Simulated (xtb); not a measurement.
# C2H8FGaSi (SMILES [CH3][Ga]([F])[CH2][SiH3]): GFN2-xTB

Aim: a geometry optimisation of C2H8FGaSi. 

Program for the calculation: xtb 6.7.1.

3 further runs of the same task are left out: 2 that didn't finish, 1 set aside as unsound or not needed.

### 1 The system as given

C2H8FGaSi has 13 atoms, charge 0, and is taken as a singlet. As SMILES, `[CH3][Ga]([F])[CH2][SiH3]`. Geometry: a GFN2-xTB relaxation, a rough one for these elements and not checked as a minimum. This is one conformer, not always the lowest. The run starts from this shape.

Bond lengths: C1–Ga2 2.042 Å, Ga2–F3 1.778 Å, Ga2–C4 2.045 Å, C4–Si5 1.898 Å, C1–H6 1.091 Å, C1–H7 1.091 Å, C1–H8 1.092 Å, C4–H9 1.092 Å, C4–H10 1.092 Å, Si5–H11 1.467 Å, Si5–H12 1.470 Å, Si5–H13 1.470 Å. Some angles: C1–Ga2–F3 110.8°, C1–Ga2–C4 136.5°, F3–Ga2–C4 112.6°, Ga2–C4–Si5 110.1°, Ga2–C1–H6 111.2°, Ga2–C1–H7 110.8°, Ga2–C1–H8 108.1°, Ga2–C4–H9 107.1°, Ga2–C4–H10 109.2°, Si5–C4–H9 111.9°.

### 2 A geometry optimisation at GFN2-xTB

Input file mol.coord:

```
$coord
     -2.956495419238      0.425528528743      3.405494346449  c
     -0.801036006968      2.047178105330      0.646872149721  ga
     -0.395198424443      5.332807123694      1.225166138379  f
      1.070775513997      0.852663324692     -2.516907328128  c
      2.447384304003     -2.415429035235     -1.976105505782  si
     -4.652184465387     -0.439795960984      2.615418751005  h
     -1.892560713813     -1.030014121489      4.404195706053  h
     -3.507369481828      1.899930645699      4.739508709606  h
      2.538242336075      2.248320554035     -2.917831622728  h
     -0.235611053218      0.839208474685     -4.115086506246  h
      3.763767522417     -3.233831625288     -4.275259692570  h
      0.394820479218     -4.194095955517     -1.392973818245  h
      4.225446511924     -2.332470058364      0.157508672488  h
$end
```

The run is started by

```console
$ xtb mol.coord --gfn2 -o vtight > xtb.out 2> xtb.err
```

Standard output:

```text
* xtb version 6.7.1
[...]
          :  # basis functions                  40          :
[...]
          :  # electrons                        30          :
[...]
          :  Hamiltonian                  GFN2-xTB          :
[...]
          :  net charge                          0          :
          :  unpaired electrons                  0          :
[...]
   *** convergence criteria satisfied after 13 iterations ***
[...]
   *** GEOMETRY OPTIMIZATION CONVERGED AFTER 10 ITERATIONS ***
[...]
   *** convergence criteria satisfied after 3 iterations ***
[...]
         ::                     SUMMARY                     ::
         :::::::::::::::::::::::::::::::::::::::::::::::::::::
         :: total energy             -16.064206024681 Eh    ::
         :: gradient norm              0.000030970011 Eh/a0 ::
         :: HOMO-LUMO gap              3.972581124088 eV    ::
         ::.................................................::
         :: SCC energy               -16.197139029734 Eh    ::
         :: -> isotropic ES            0.045985473039 Eh    ::
         :: -> anisotropic ES          0.002237797295 Eh    ::
         :: -> anisotropic XC          0.004631937402 Eh    ::
         :: -> dispersion             -0.007327522000 Eh    ::
         :: repulsion energy           0.132933005054 Eh    ::
         :: add. restraining           0.000000000000 Eh    ::
         :: total charge              -0.000000000000 e     ::
         :::::::::::::::::::::::::::::::::::::::::::::::::::::
[...]
        15        2.0000           -0.3908434             -10.6354 (HOMO)
        16                         -0.2448538              -6.6628 (LUMO)
[...]
     #   Z          covCN         q      C6AA      α(0)
     1   6 c        3.625    -0.152    23.933     7.049
     2  31 ga       2.484     0.123   215.604    32.929
     3   9 f        0.692    -0.303    12.375     4.153
     4   6 c        3.574    -0.196    25.256     7.305
     5  14 si       3.714     0.458    98.148    18.970
     6   1 h        0.924     0.065     2.138     2.287
     7   1 h        0.924     0.065     2.136     2.286
     8   1 h        0.924     0.089     1.885     2.147
     9   1 h        0.924     0.067     2.119     2.276
    10   1 h        0.924     0.049     2.336     2.390
    11   1 h        0.917    -0.088     5.160     3.553
    12   1 h        0.917    -0.085     5.064     3.520
    13   1 h        0.916    -0.093     5.339     3.614
[...]
     #   Z sym  total        # sym  WBO       # sym  WBO       # sym  WBO
 ---------------------------------------------------------------------------
     1   6 c    3.981 --     6 h    0.938     7 h    0.937     8 h    0.927
                             2 ga   0.889     4 c    0.217
     2  31 ga   3.254 --     3 f    1.102     1 c    0.889     4 c    0.873
     3   9 f    1.227 --     2 ga   1.102
     4   6 c    3.972 --    10 h    0.936     9 h    0.928     2 ga   0.873
                             5 si   0.870     1 c    0.217
     5  14 si   3.617 --    11 h    0.893    12 h    0.887    13 h    0.880
                             4 c    0.870
     6   1 h    0.996 --     1 c    0.938
     7   1 h    0.996 --     1 c    0.937
     8   1 h    0.992 --     1 c    0.927
     9   1 h    0.996 --     4 c    0.928
    10   1 h    0.998 --     4 c    0.936
[...]
molecular dipole:
                 x           y           z       tot (Debye)
 q only:        0.022      -1.566      -0.258
   full:       -0.212      -1.387      -0.210       3.607
molecular quadrupole (traceless):
[...]
          | TOTAL ENERGY              -16.064206024681 Eh   |
          | GRADIENT NORM               0.000030970011 Eh/α |
          | HOMO-LUMO GAP               3.972581124088 eV   |
           -------------------------------------------------
[...]
```

Standard error:

```text
normal termination of xtb
```

It took 0.12 s on 1 thread of Intel Xeon at 2.70GHz, shared host.

Steps, from the record of the run:

| step | energy from the first frame kept (eV) |
| --- | --- |
| 0 | 0.0000 |
| 1 | -0.0001 |
| 2 | -0.0002 |
| 3 | -0.0003 |
| 4 | -0.0004 |
| 5 | -0.0005 |
| 6 | -0.0005 |
| 7 | -0.0005 |
| 8 | -0.0005 |
| 9 | -0.0005 |

After the run. Bond lengths: C1–Ga2 2.042 Å, Ga2–F3 1.779 Å, Ga2–C4 2.045 Å, C4–Si5 1.898 Å, C1–H6 1.091 Å, C1–H7 1.091 Å, C1–H8 1.092 Å, C4–H9 1.093 Å, C4–H10 1.092 Å, Si5–H11 1.467 Å, Si5–H12 1.469 Å, Si5–H13 1.471 Å. Some angles: C1–Ga2–F3 110.4°, C1–Ga2–C4 137.5°, F3–Ga2–C4 112.1°, Ga2–C4–Si5 110.5°, Ga2–C1–H6 111.4°, Ga2–C1–H7 110.8°, Ga2–C1–H8 107.8°, Ga2–C4–H9 106.7°, Ga2–C4–H10 109.3°, Si5–C4–H9 111.8°.

### 3 Results

Level: GFN2-xTB.

| quantity | value |
| --- | --- |
| total energy at the end | -16.06421 Eh |
| dipole moment | 3.61 D |
| HOMO energy | -10.64 eV |
| LUMO energy | -6.66 eV |
| HOMO–LUMO gap | 3.97 eV |
| dispersion energy | -19.24 kJ/mol |
| mean polarisability (D4 model) | 92.5 bohr³ |

What this shows: At the final geometry: Bond lengths: C1–Ga2 2.042 Å, Ga2–F3 1.779 Å, Ga2–C4 2.045 Å, C4–Si5 1.898 Å, C1–H6 1.091 Å, C1–H7 1.091 Å, C1–H8 1.092 Å, C4–H9 1.093 Å, C4–H10 1.092 Å, Si5–H11 1.467 Å, Si5–H12 1.469 Å, Si5–H13 1.471 Å. Some angles: C1–Ga2–F3 110.4°, C1–Ga2–C4 137.5°, F3–Ga2–C4 112.1°, Ga2–C4–Si5 110.5°, Ga2–C1–H6 111.4°, Ga2–C1–H7 110.8°, Ga2–C1–H8 107.8°, Ga2–C4–H9 106.7°, Ga2–C4–H10 109.3°, Si5–C4–H9 111.8°. The optimisation took 10 steps and changed the energy by -0.001 eV.
